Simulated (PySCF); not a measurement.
# C7H6O: a tour of settings, part 2 of 2

PySCF 2.14.0. Atoms count from 0. The steps go on from the part before.

### Step 6. Spin-spin couplings: HSE06/STO-3G

What the job is given:

```
{"job": {"kind": "j", "xc": "HSE06", "basis": "STO-3G", "scf": {"guess": "random", "max_cycle": 71}}, "charge": 0, "multiplicity": 1}
C      3.339201     0.083492    -0.859641
C      2.271655    -0.438760    -0.676806
C      1.050044    -1.096007    -0.476742
C     -0.070440    -0.463722    -0.068180
C     -0.072193     0.929765     0.185476
C     -0.112535     2.109627     0.409661
O     -1.216405    -1.188183     0.099584
C     -2.359715    -0.491728     0.528088
H      4.264910     0.550684    -1.015280
H      1.019836    -2.160106    -0.662911
H     -0.111833     3.141920     0.596158
H     -3.152169    -1.234732     0.599892
H     -2.648362     0.284177    -0.188173
H     -2.202671    -0.026899     1.506708
```

With the program's defaults for keys left out, this is: HSE06/STO-3G indirect spin-spin coupling, non-relativistic, gas phase.

The log of the run:

```text
start from random orthonormal orbitals
final grid: 121896 points
cycle   1  E = -334.5179822649  dE = -7.646e+01  |g| = 3.216e+00  |ddm| = 2.269e+01
cycle   2  E = -301.0277034617  dE =  3.349e+01  |g| = 6.100e+00  |ddm| = 1.816e+01
cycle   3  E = -336.0618952474  dE = -3.503e+01  |g| = 2.466e+00  |ddm| = 1.766e+01
cycle   4  E = -339.4710984519  dE = -3.409e+00  |g| = 1.692e+00  |ddm| = 6.125e+00
cycle   5  E = -340.6204689521  dE = -1.149e+00  |g| = 4.529e-01  |ddm| = 2.785e+00
cycle   6  E = -340.5756101278  dE =  4.486e-02  |g| = 6.187e-01  |ddm| = 1.191e+00
cycle   7  E = -340.6781971159  dE = -1.026e-01  |g| = 1.649e-01  |ddm| = 7.718e-01
cycle   8  E = -340.6856836578  dE = -7.487e-03  |g| = 7.009e-02  |ddm| = 1.510e-01
cycle   9  E = -340.6871296040  dE = -1.446e-03  |g| = 4.086e-02  |ddm| = 8.908e-02
cycle  10  E = -340.6873806808  dE = -2.511e-04  |g| = 2.801e-02  |ddm| = 5.352e-02
cycle  11  E = -340.6876849964  dE = -3.043e-04  |g| = 7.191e-03  |ddm| = 5.112e-02
cycle  12  E = -340.6876995059  dE = -1.451e-05  |g| = 1.368e-03  |ddm| = 9.270e-03
cycle  13  E = -340.6876999885  dE = -4.826e-07  |g| = 4.439e-04  |ddm| = 1.707e-03
cycle  14  E = -340.6877000737  dE = -8.520e-08  |g| = 7.147e-05  |ddm| = 7.836e-04
cycle  15  E = -340.6877000751  dE = -1.431e-09  |g| = 2.647e-05  |ddm| = 8.432e-05
cycle  16  E = -340.6877000754  dE = -2.220e-10  |g| = 8.660e-06  |ddm| = 3.717e-05
converged SCF energy = -340.6877000754

Indirect spin-spin couplings (Hz)
  i      j    bonds     total        FC       PSO       DSO        SD
  0 C    1 C    1    130.398   123.429     6.804     0.165         -
  0 C    2 C    2     -1.980    -1.447    -0.399    -0.134         -
  0 C    3 C    3      7.863     8.841    -0.917    -0.061         -
  0 C    4 C    4     -3.576    -3.514    -0.054    -0.007         -
  0 C    5 C    5      3.069     2.956     0.132    -0.019         -
  0 C    6 O    4     -1.775    -1.604    -0.207     0.036         -
  0 C    7 C    5     -0.256    -0.205     0.005    -0.056         -
  0 C    8 H    1    195.609   196.786    -1.933     0.756         -
  0 C    9 H    3      8.399     8.608     0.238    -0.448         -
  0 C   10 H    6     -1.802    -1.683    -0.010    -0.108         -
  0 C   11 H    6     -0.243    -0.042     0.021    -0.222         -
  0 C   12 H    6      0.857     1.022     0.005    -0.171         -
  0 C   13 H    6      0.859     1.024     0.005    -0.170         -
  1 C    2 C    1     70.283    72.224    -2.218     0.278         -
  1 C    3 C    2     -7.637    -7.856     0.191     0.028         -
  1 C    4 C    3      4.995     4.862     0.062     0.071         -
  1 C    5 C    4     -3.554    -3.498    -0.048    -0.009         -
  1 C    6 O    3     -0.544    -0.553    -0.022     0.031         -
  1 C    7 C    4      0.596     0.632     0.022    -0.058         -
  1 C    8 H    2     16.155    13.639     3.662    -1.147         -
  1 C    9 H    2     -9.432    -8.979    -0.247    -0.205         -
  1 C   10 H    5      1.897     2.029     0.003    -0.136         -
  1 C   12 H    5     -1.337    -1.246     0.070    -0.161         -
  1 C   13 H    5     -1.339    -1.248     0.070    -0.160         -
  2 C    3 C    1     63.960    69.497    -5.855     0.318         -
  2 C    4 C    2     -6.584    -6.754     0.153     0.017         -
  2 C    5 C    3      6.685     7.327    -0.566    -0.076         -
  2 C    6 O    2     -7.825    -8.464     0.643    -0.004         -
  2 C    7 C    3      1.533     1.629     0.002    -0.098         -
  2 C    8 H    3      6.061     6.642    -0.105    -0.476         -
  2 C    9 H    1    135.025   133.986    -0.083     1.122         -
  2 C   10 H    4     -4.475    -3.949    -0.219    -0.306         -
  2 C   11 H    4     -0.538    -0.184    -0.009    -0.345         -
  2 C   12 H    4      1.291     1.579    -0.004    -0.284         -
  2 C   13 H    4      1.294     1.582    -0.004    -0.284         -
  3 C    4 C    1     62.640    64.229    -1.942     0.353         -
  3 C    5 C    2     -1.180    -0.989    -0.090    -0.101         -
  3 C    6 O    1     24.727    21.345     3.583    -0.201         -
  3 C    7 C    2     -1.772    -1.590    -0.160    -0.022         -
  3 C    8 H    4     -5.236    -4.697    -0.282    -0.257         -
  3 C    9 H    2    -10.469    -9.193    -1.085    -0.192         -
  3 C   10 H    3      4.742     5.198    -0.047    -0.408         -
  3 C   11 H    3      7.060     7.560     0.048    -0.548         -
  3 C   12 H    3     -0.217    -0.118    -0.124     0.025         -
  3 C   13 H    3     -0.216    -0.118    -0.124     0.026         -
  4 C    5 C    1    127.507   120.379     6.943     0.184         -
  4 C    6 O    2      0.040    -0.093     0.146    -0.014         -
  4 C    7 C    3      1.225     1.152     0.016     0.057         -
  4 C    8 H    5      1.916     2.045    -0.001    -0.128         -
  4 C    9 H    3      9.586     9.857     0.168    -0.440         -
  4 C   10 H    2     16.021    13.384     3.733    -1.096         -
  4 C   11 H    4     -0.569    -0.336     0.103    -0.335         -
  4 C   12 H    4      0.993     0.626     0.052     0.315         -
  4 C   13 H    4      0.991     0.625     0.052     0.314         -
  5 C    6 O    3      0.892     0.755     0.098     0.039         -
  5 C    8 H    6     -1.819    -1.711     0.001    -0.110         -
  5 C    9 H    4     -2.120    -1.601    -0.096    -0.423         -
  5 C   10 H    1    194.653   195.811    -1.928     0.770         -
  5 C   12 H    5     -0.711    -0.577    -0.216     0.082         -
  5 C   13 H    5     -0.713    -0.578    -0.215     0.080         -
  6 O    7 C    1     16.969    16.267     0.850    -0.148         -
  6 O    8 H    5      0.785     0.696    -0.039     0.127         -
  6 O    9 H    3      1.910     1.764     0.215    -0.069         -
  6 O   10 H    4     -0.212    -0.450     0.072     0.167         -
  6 O   11 H    2     -9.766    -9.476    -0.332     0.043         -
  6 O   12 H    2     -0.524    -0.414    -0.183     0.073         -
  6 O   13 H    2     -0.523    -0.413    -0.183     0.073         -
  7 C    9 H    4     -0.308     0.016     0.023    -0.347         -
  7 C   10 H    5     -0.233    -0.063    -0.003    -0.168         -
  7 C   11 H    1    111.928   111.335    -0.249     0.841         -
  7 C   12 H    1    109.183   108.580    -0.292     0.895         -
  7 C   13 H    1    109.208   108.605    -0.292     0.895         -
  8 H    9 H    4     -6.026    -4.631     0.175    -1.569         -
  8 H   10 H    7      0.568     0.977     0.008    -0.418         -
  8 H   11 H    7     -0.623     0.041     0.101    -0.765         -
  8 H   12 H    7     -1.143    -0.601     0.080    -0.622         -
  8 H   13 H    7     -1.143    -0.602     0.080    -0.621         -
  9 H   10 H    5      0.332     1.608     0.117    -1.392         -
  9 H   11 H    5     -0.574     0.210     0.088    -0.872         -
  9 H   12 H    5     -1.959    -0.953     0.192    -1.199         -
  9 H   13 H    5     -1.958    -0.954     0.192    -1.196         -
 10 H   11 H    6     -1.005    -0.042     0.142    -1.105         -
 11 H   12 H    2    -13.070   -11.194     0.506    -2.382         -
 11 H   13 H    2    -13.061   -11.184     0.506    -2.383         -
 12 H   13 H    2    -11.301    -9.632     0.438    -2.106         -
```

It took 16 s on 1 thread of Intel Xeon Platinum 8259CL at 2.50GHz, shared host; peak memory 0.62 GiB.

The run ended normally, but its values are not to be used for the molecule: the state lies near a triplet instability (lowest triplet Hessian root 0.047 Eh), which can inflate the couplings, so they are set aside; the basis STO-3G is minimal. Its HOMO lies at -3.46 eV, against -5.19 eV in step 4 (OPBE/aug-cc-pVDZ), a different level, so the two don't compare directly.

### Step 7. Run by run: electronic excitations

Excitations and ground-state properties, with basis size and wall time:

```tsv
run	lowest singlet (eV)	brightest (eV)	f	gap (eV)	α (Å³)	μ (D)	functions	time
PBE0/def2-SVPD	4.48	4.48	0.380	4.83	13.64	2.12	211	35 s
B97-D/cc-pVDZ	4.52	4.66	0.478	3.08	12.04	2.16	142	37 s
```

### Step 8. Results

What follows sums up all 2 parts.

| quantity | value |
| --- | --- |
| ¹³C shifts against TMS (PBE0/pcSseg-1) | 159.1, 104.6, 100.0, 95.1, 84.4, 79.5, 57.7 ppm |
| ¹H shifts against TMS (PBE0/pcSseg-1, means over atoms taken as alike) | 5.66, 3.91, 3.36, 3.07 ppm |
| ¹⁷O shifts against H2O (PBE0/pcSseg-1) | 107.5 ppm |
| lowest singlet (PBE0/def2-SVPD) | 4.48 eV (277 nm), f = 0.380 |
| lowest triplet | 2.56 eV |
| largest coupling of the table (OPBE/aug-cc-pVDZ) | ¹J(C,H) C5–H10, 276.0 Hz |
| range of the lowest singlet | 4.48 to 4.52 eV |
| property runs in this session | 5, of which 0 failed and 1 gave unsound results |

What this shows: Single values in the summary come from the first sound run of each kind (PBE0/pcSseg-1; PBE0/def2-SVPD; OPBE/aug-cc-pVDZ), which need not be the best level. C3 (alkene carbon bearing oxygen) lies farthest downfield among carbon, at 159.1 ppm; an sp2 carbon further deshielded by the attached heteroatom. The most deshielded hydrogen is H9 (hydrogen on a β carbon of an enol-ether or enamine type C=C), at 5.66 ppm: a vinylic proton, deshielded by the sp2 carbon and the C=C anisotropy. The first singlet state (HOMO→LUMO 0.96) lies at 4.48 eV and is bright. The lowest triplet lies 1.92 eV below the lowest singlet (triplets in Tamm-Dancoff, singlets in full TDDFT). Of the pairs tabulated at OPBE/aug-cc-pVDZ, C5–H10 couples most strongly (276.0 Hz; Fermi contact 276.9 Hz). Couplings across rotatable bonds belong to this one conformer; where others are populated, the observed values are averages. The lowest singlet runs from 4.48 eV (PBE0/def2-SVPD) to 4.52 eV (B97-D/cc-pVDZ), while the orbital gap spans 3.08 to 4.83 eV. Some runs use the Tamm-Dancoff approximation and others full TDDFT, which shifts states apart from functional and basis. The lowest state need not be the same one in every run. Couplings from bases without tight functions are rough.
